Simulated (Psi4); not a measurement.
**CdF2 (SMILES [F][Cd][F]) at PBE/def2-TZVP (core potential)**

Aim: the energy change on altering one bond length of CdF2 at PBE/def2-TZVP (core potential), from 2 runs. 

The results are computed with Psi4 1.11.

3 further runs of the same task are left out: 3 that didn't finish.

### Step 1. The molecule

CdF2: 3 atoms, total charge 0, spin state singlet. As SMILES, `[F][Cd][F]`. The shape comes from GFN1-xTB, which is rough for such elements, and wasn't checked as a minimum.

Bond lengths: Cd1–F2 1.843 Å, Cd1–F3 1.842 Å. Angles: F2–Cd1–F3 178.8°.

### Step 2. Energy and gradient at PBE/def2-TZVP (core potential)

cdf2.xyz reads:

```xyz
3
CdF2
Cd    -0.011520    -0.006620    -0.000540
F     -0.010940    -0.017380     1.842440
F      0.022460     0.024010    -1.841900
```

run.py reads:

```python
import numpy as np
from ase.calculators.psi4 import Psi4
from ase.io import read

a = read('cdf2.xyz')
calc = Psi4(atoms=a, method='pbe', basis='def2-TZVP', memory='1600MB', num_threads=1, charge=0, multiplicity=1, label='psi4-calc', reference='rks')
calc.psi4.set_options({'puream': True, 'e_convergence': 1e-09, 'd_convergence': 1e-08, 'scf_type': 'pk', 'dft_radial_points': 99, 'dft_spherical_points': 590})
a.calc = calc

forces = a.get_forces()
print(f'energy: {a.get_potential_energy():.6f} eV')
print('forces / eV A^-1')
print(np.round(forces, 5))
```

The run is started by

```
python run.py
```

psi4-calc.dat:

```text
[...]
    !!!  WARNING: ECP capability is in beta. Please check occupations closely.  !!!
[...]
  Running in c1 symmetry.
[...]
  Nuclear repulsion =  115.028609430506620
[...]
  Multiplicity = 1
[...]
  Nalpha       = 19
  Nbeta        = 19
[...]
    Number of basis functions: 102
[...]
   @RKS iter   1:  -367.16617273822357   -6.18543e-01   7.86137e-03 ADIIS/DIIS
[...]
   @RKS iter  11:  -367.38051844589950   -8.74252e-11   5.22473e-09 DIIS
[...]
    Orbital Energies [Eh]
    ---------------------
    Doubly Occupied:
       1A    -24.211760     2A    -24.211607     3A     -4.035686
       4A     -2.585408     5A     -2.585406     6A     -2.584892
       7A     -1.032753     8A     -1.017441     9A     -0.531907
      10A     -0.513538    11A     -0.513532    12A     -0.501352
      13A     -0.501352    14A     -0.356283    15A     -0.341123
      16A     -0.328834    17A     -0.328811    18A     -0.300465
      19A     -0.300458
[...]
  @RKS Final Energy:  -367.38051844589950
   => Energetics <=
    Nuclear Repulsion Energy =            115.0286094305066200
    One-Electron Energy =                -805.6457725540976753
    Two-Electron Energy =                 359.4834753810670236
    DFT Exchange-Correlation Energy =     -36.2468307033755153
    Empirical Dispersion Energy =           0.0000000000000000
    VV10 Nonlocal Energy =                  0.0000000000000000
    Total Energy =                       -367.3805184458994972
[...]
 Multipole Moments:
 ------------------------------------------------------------------------------------
     Multipole            Electronic (a.u.)      Nuclear  (a.u.)        Total (a.u.)
 ------------------------------------------------------------------------------------
 L = 1.  Multiply by 2.5417464519 to convert [e a0] to [Debye]
 Dipole X            :         -0.3046264            0.2773852           -0.0272412
 Dipole Y            :         -0.1751373            0.1594804           -0.0156569
 Dipole Z            :         -0.0151581            0.0130024           -0.0021557
 Magnitude           :                                                    0.0314940
[...]
  -Total Gradient:
     Atom            X                  Y                   Z
    ------   -----------------  -----------------  -----------------
       1       -0.000057439807    -0.000028939431    -0.000681354768
       2        0.000439948996     0.000521922671    -0.044664502765
       3       -0.000382390748    -0.000492915040     0.045345846029
[...]
```

On the terminal:

```text
energy: -9996.933105 eV
forces / eV A^-1
[[ 2.95000e-03  1.49000e-03  3.50400e-02]
 [-2.26200e-02 -2.68400e-02  2.29674e+00]
 [ 1.96600e-02  2.53500e-02 -2.33178e+00]]
```

Run time: 10 s. Hardware: 1 thread of AMD EPYC 9R45 (Zen 5), shared host; peak memory 0.61 GiB.

### Step 3. The distorted shape at the same level

job.in reads:

```
memory 1600 mb

molecule m {
  0 1
  Cd    -0.021714    -0.015809     0.551861
  F     -0.021134    -0.026569     2.394841
  F      0.022460     0.024010    -1.841900
  symmetry c1
}

set basis def2-TZVP
set puream true
set e_convergence 1e-09
set d_convergence 1e-08
set scf_type pk
set dft_radial_points 99
set dft_spherical_points 590

result, w = gradient("pbe", return_wfn=True)
```

The run is started by

```
psi4 job.in job.out -n 1
```

job.out:

```text
[...]
    !!!  WARNING: ECP capability is in beta. Please check occupations closely.  !!!
[...]
  Running in c1 symmetry.
[...]
  Nuclear repulsion =  101.578006756629975
[...]
  Multiplicity = 1
[...]
  Nalpha       = 19
  Nbeta        = 19
[...]
    Number of basis functions: 102
[...]
   @RKS iter   1:  -367.05797193964037   -7.35908e-01   8.69791e-03 ADIIS/DIIS
[...]
   @RKS iter  14:  -367.34651082354299   -1.87583e-12   2.98113e-09 DIIS
[...]
    Orbital Energies [Eh]
    ---------------------
    Doubly Occupied:
       1A    -24.234344     2A    -24.171196     3A     -4.058108
       4A     -2.608991     5A     -2.608990     6A     -2.604502
       7A     -1.046493     8A     -0.950628     9A     -0.539084
      10A     -0.528209    11A     -0.528208    12A     -0.525419
      13A     -0.525419    14A     -0.366898    15A     -0.335347
      16A     -0.335345    17A     -0.307550    18A     -0.263909
      19A     -0.263909
[...]
  @RKS Final Energy:  -367.34651082354299
   => Energetics <=
    Nuclear Repulsion Energy =            101.5780067566299749
    One-Electron Energy =                -778.6892485738464984
    Two-Electron Energy =                 345.9256266322121292
    DFT Exchange-Correlation Energy =     -36.1608956385385625
    Empirical Dispersion Energy =           0.0000000000000000
    VV10 Nonlocal Energy =                  0.0000000000000000
    Total Energy =                       -367.3465108235429852
[...]
 Multipole Moments:
 ------------------------------------------------------------------------------------
     Multipole            Electronic (a.u.)      Nuclear  (a.u.)        Total (a.u.)
 ------------------------------------------------------------------------------------
 L = 1.  Multiply by 2.5417464519 to convert [e a0] to [Debye]
 Dipole X            :          0.4782369           -0.4276603            0.0505767
 Dipole Y            :          5.1960965           -4.4207341            0.7753624
 Dipole Z            :          0.0000000            0.0000000            0.0000000
 Magnitude           :                                                    0.7770102
[...]
  -Total Gradient:
     Atom            X                  Y                   Z
    ------   -----------------  -----------------  -----------------
       1        0.002077366741     0.111635222984     0.000000000000
       2       -0.000414739943    -0.051976810838    -0.000000000000
       3       -0.001656992395    -0.059656941045    -0.000000000000
[...]
```

Wall time 10 s (1 thread of AMD EPYC 9R45 (Zen 5), shared host); peak memory 0.59 GiB.

### Step 4. Outcome

Level: PBE/def2-TZVP (core potential).

| quantity | value |
| --- | --- |
| first shape: total energy | -367.38052 Eh |
| first shape: dipole moment | 0.08 D |
| first shape: HOMO energy | -8.18 eV |
| first shape: LUMO energy | -2.81 eV |
| first shape: HOMO–LUMO gap | 5.36 eV |
| first shape: largest force on an atom | 2.332 eV/Å |
| distorted shape: total energy | -367.34651 Eh |
| distorted shape: dipole moment | 1.97 D |
| distorted shape: HOMO energy | -7.18 eV |
| distorted shape: LUMO energy | -4.50 eV |
| distorted shape: HOMO–LUMO gap | 2.68 eV |
| distorted shape: largest force on an atom | 5.742 eV/Å |
| energy change with the Cd1–F3 bond stretched from 1.842 to 2.394 Å | 0.925 eV |

What this shows: With the Cd1–F3 bond stretched from 1.842 to 2.394 Å the energy rises by 0.93 eV (89.3 kJ/mol). The first shape isn't relaxed at this level, so the change isn't measured from a minimum. The largest force (first shape) is 2.33 eV/Å: the shape isn't a stationary point for this species at this level.
